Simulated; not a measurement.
**Nb5Sb4: one candidate structure**

Aim: relax Nb5Sb4 from this start, structure listed in a database for this formula (C2/m, No. 12), and see where it ends.

Method: DFT PBE, scalar-relativistic, plane waves, PAW.

1 further run of the same task is left out (it didn't finish).

**1. The system as given**

The structure is monoclinic, space group C2/m (No. 12). Conventional cell: a = 14.726 Å, b = 3.585 Å, c = 10.400 Å, α = 90.00°, β = 134.92°, γ = 90.00°. Around Nb (site symmetry 2/m) lie 8 Nb at 2.97 to 2.98 Å and 4 Sb at 3.09 Å. Nb (site symmetry m) is surrounded by 5 Sb at 2.81 to 2.85 Å and 2 Nb at 2.97 Å. Nb (site symmetry m) is surrounded by 5 Sb at 2.81 to 2.85 Å and 2 Nb at 2.98 Å. Sb (site symmetry m) is surrounded by 6 Nb at 2.81 to 3.09 Å.

Cell or atoms stand a little off a more symmetric structure (I4/m at a tolerance of 0.3 Å), so results at this geometry aren't those of that ideal crystal.

As a file:

```cif
data_structure
_symmetry_space_group_name_H-M 'C2/m'
_symmetry_Int_Tables_number 12
_cell_length_a 14.7262
_cell_length_b 3.5845
_cell_length_c 10.3996
_cell_angle_alpha 90.000
_cell_angle_beta 134.924
_cell_angle_gamma 90.000
_cell_volume 388.68
loop_
_atom_site_label
_atom_site_type_symbol
_atom_site_symmetry_multiplicity
_atom_site_Wyckoff_symbol
_atom_site_fract_x
_atom_site_fract_y
_atom_site_fract_z
_atom_site_occupancy
Nb1 Nb 2 a 0.00000 0.00000 0.00000 1
Nb2 Nb 4 i 0.87351 0.50000 0.68453 1
Nb3 Nb 4 i 0.31094 0.00000 0.93861 1
Sb1 Sb 4 i 0.79095 0.50000 0.34509 1
Sb2 Sb 4 i 0.05407 0.00000 0.76224 1
```

(A quick probe on a coarse mesh, which set the mesh and smearing, is not shown.)

**3. Relaxing cell and atoms**

input.yaml reads:

```yaml
crystal:
  lattice:
    - [7.3633777102, -1.7922599918, 0.0]
    - [7.3633777102, 1.7922599918, 0.0]
    - [-7.3441409884, 0.0, 7.3630563033]
  atoms:
    - { symbol: Nb, position: [0.0, 0.0, 0.0] }
    - { symbol: Nb, position: [0.62648919, 0.62648919, 0.93751063] }
    - { symbol: Nb, position: [0.68906316, 0.68906316, 0.31673243] }
    - { symbol: Nb, position: [0.31093684, 0.31093684, 0.68326757] }
    - { symbol: Nb, position: [0.37351081, 0.37351081, 0.06248937] }
    - { symbol: Sb, position: [0.70905021, 0.70905021, 0.76318559] }
    - { symbol: Sb, position: [0.94593419, 0.94593419, 0.65410552] }
    - { symbol: Sb, position: [0.05406581, 0.05406581, 0.34589448] }
    - { symbol: Sb, position: [0.29094979, 0.29094979, 0.23681441] }
basis:
  ecutwfc: 420
kpoints:
  mp_grid: { grid: [12, 12, 12] }
hamiltonian:
  xc: pbe
scf:
  occupations: { method: gaussian, width: 0.1 }
output:
  forces: true
  stress: true
  eigenvalues: true
relax:
  adjacent_minimum: "off"
  f_tol: 0.01
  max_steps: 80
  cell: { stress_tol: 0.05 }
```

Run with:

```console
dft run input.yaml --threads 4 --pin off --max-ram 10240MiB --backend cpu --events-out ev --progress --plain --runs-dir out
```

Before running it: what results should come out?

**Answer**, as computed:

Formation energies count from the elements, computed with the same settings in runs not shown here.

| quantity | value |
| --- | --- |
| cell (conventional) | a = 10.410 Å, b = 10.410 Å, c = 3.579 Å, α = 90.00°, β = 90.00°, γ = 90.00° |
| space group | I4/m (No. 87) |
| volume | 21.55 Å³/atom |
| gap on the mesh | none (metal) |
| formation energy from the elements | -0.306 eV/atom |

What this shows: The structure ended in another space group than at the start: C2/m to I4/m. With -0.31 eV/atom it lies under the elements, which doesn't yet make it stable against other compounds of them. Spin-orbit coupling is left out for Sb.

Wall-clock times with 9 atoms in the input: PBE single point, 6.8 s; PBE cell relaxation, 5.2 min. They ran on 4 threads of Intel Xeon 6975P-C (Granite Rapids). Each time covers all that its run computed. The hosts were shared, so the times are rough. The program was a development build.
